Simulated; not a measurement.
# NaCr2: the cost of one run

Computed with an electronic-structure code (DFT PBE, scalar-relativistic, plane waves, PAW, unless a step's input says otherwise).

## Step 1: The structure to begin with

Symmetry: P6/mmm, No. 191, hexagonal system. Conventional cell: a = 3.538 Å, b = 3.538 Å, c = 3.820 Å, α = 90.00°, β = 90.00°, γ = 120.00°. Na (site symmetry 6/mmm) has 12 Cr at 2.80 Å as nearest neighbours. Cr (site symmetry -6m2) is surrounded by 3 Cr at 2.04 Å.

As a file:

```xyz
3
Lattice="3.5379 0.0000 0.0000 -1.7689 3.0639 0.0000 0.0000 0.0000 3.8200" Properties=species:S:1:pos:R:3 pbc="T T T"
Na    0.0000    0.0000    0.0000
Cr    0.0000    2.0426    1.9100
Cr    1.7689    1.0213    1.9100
```

(A quick probe on a coarse mesh, which set the mesh and smearing, is not shown.)

## Step 3: A loose first relaxation

File input.yaml:

```yaml
crystal:
  lattice:
    - [3.5378908307, 0.0, 0.0]
    - [-1.7689454154, 3.0639033352, 0.0]
    - [0.0, 0.0, 3.819981794]
  atoms:
    - { symbol: Na, position: [0.0, 0.0, 0.0] }
    - { symbol: Cr, position: [0.3333333333, 0.6666666667, 0.5] }
    - { symbol: Cr, position: [0.6666666667, 0.3333333333, 0.5] }
basis:
  ecutwfc: 420
kpoints:
  mp_grid: { grid: [6, 6, 4] }
hamiltonian:
  xc: pbe
scf:
  occupations: { method: gaussian, width: 0.1 }
  lower_state_search: "off"
output:
  forces: true
  stress: true
  eigenvalues: true
relax:
  adjacent_minimum: "off"
  f_tol: 0.04
  max_steps: 70
  cell: { stress_tol: 0.4 }
```

Run with:

```bash
$ dft run input.yaml --threads 1 --pin off --max-ram 2560MiB --backend cpu --events-out ev --progress --plain --runs-dir out
```

**Question.** How long does this run take on 1 thread of Intel Xeon 6975P-C (Granite Rapids), shared host, and how much memory does it need?

About 12 s, with a peak of 0.36 GiB.
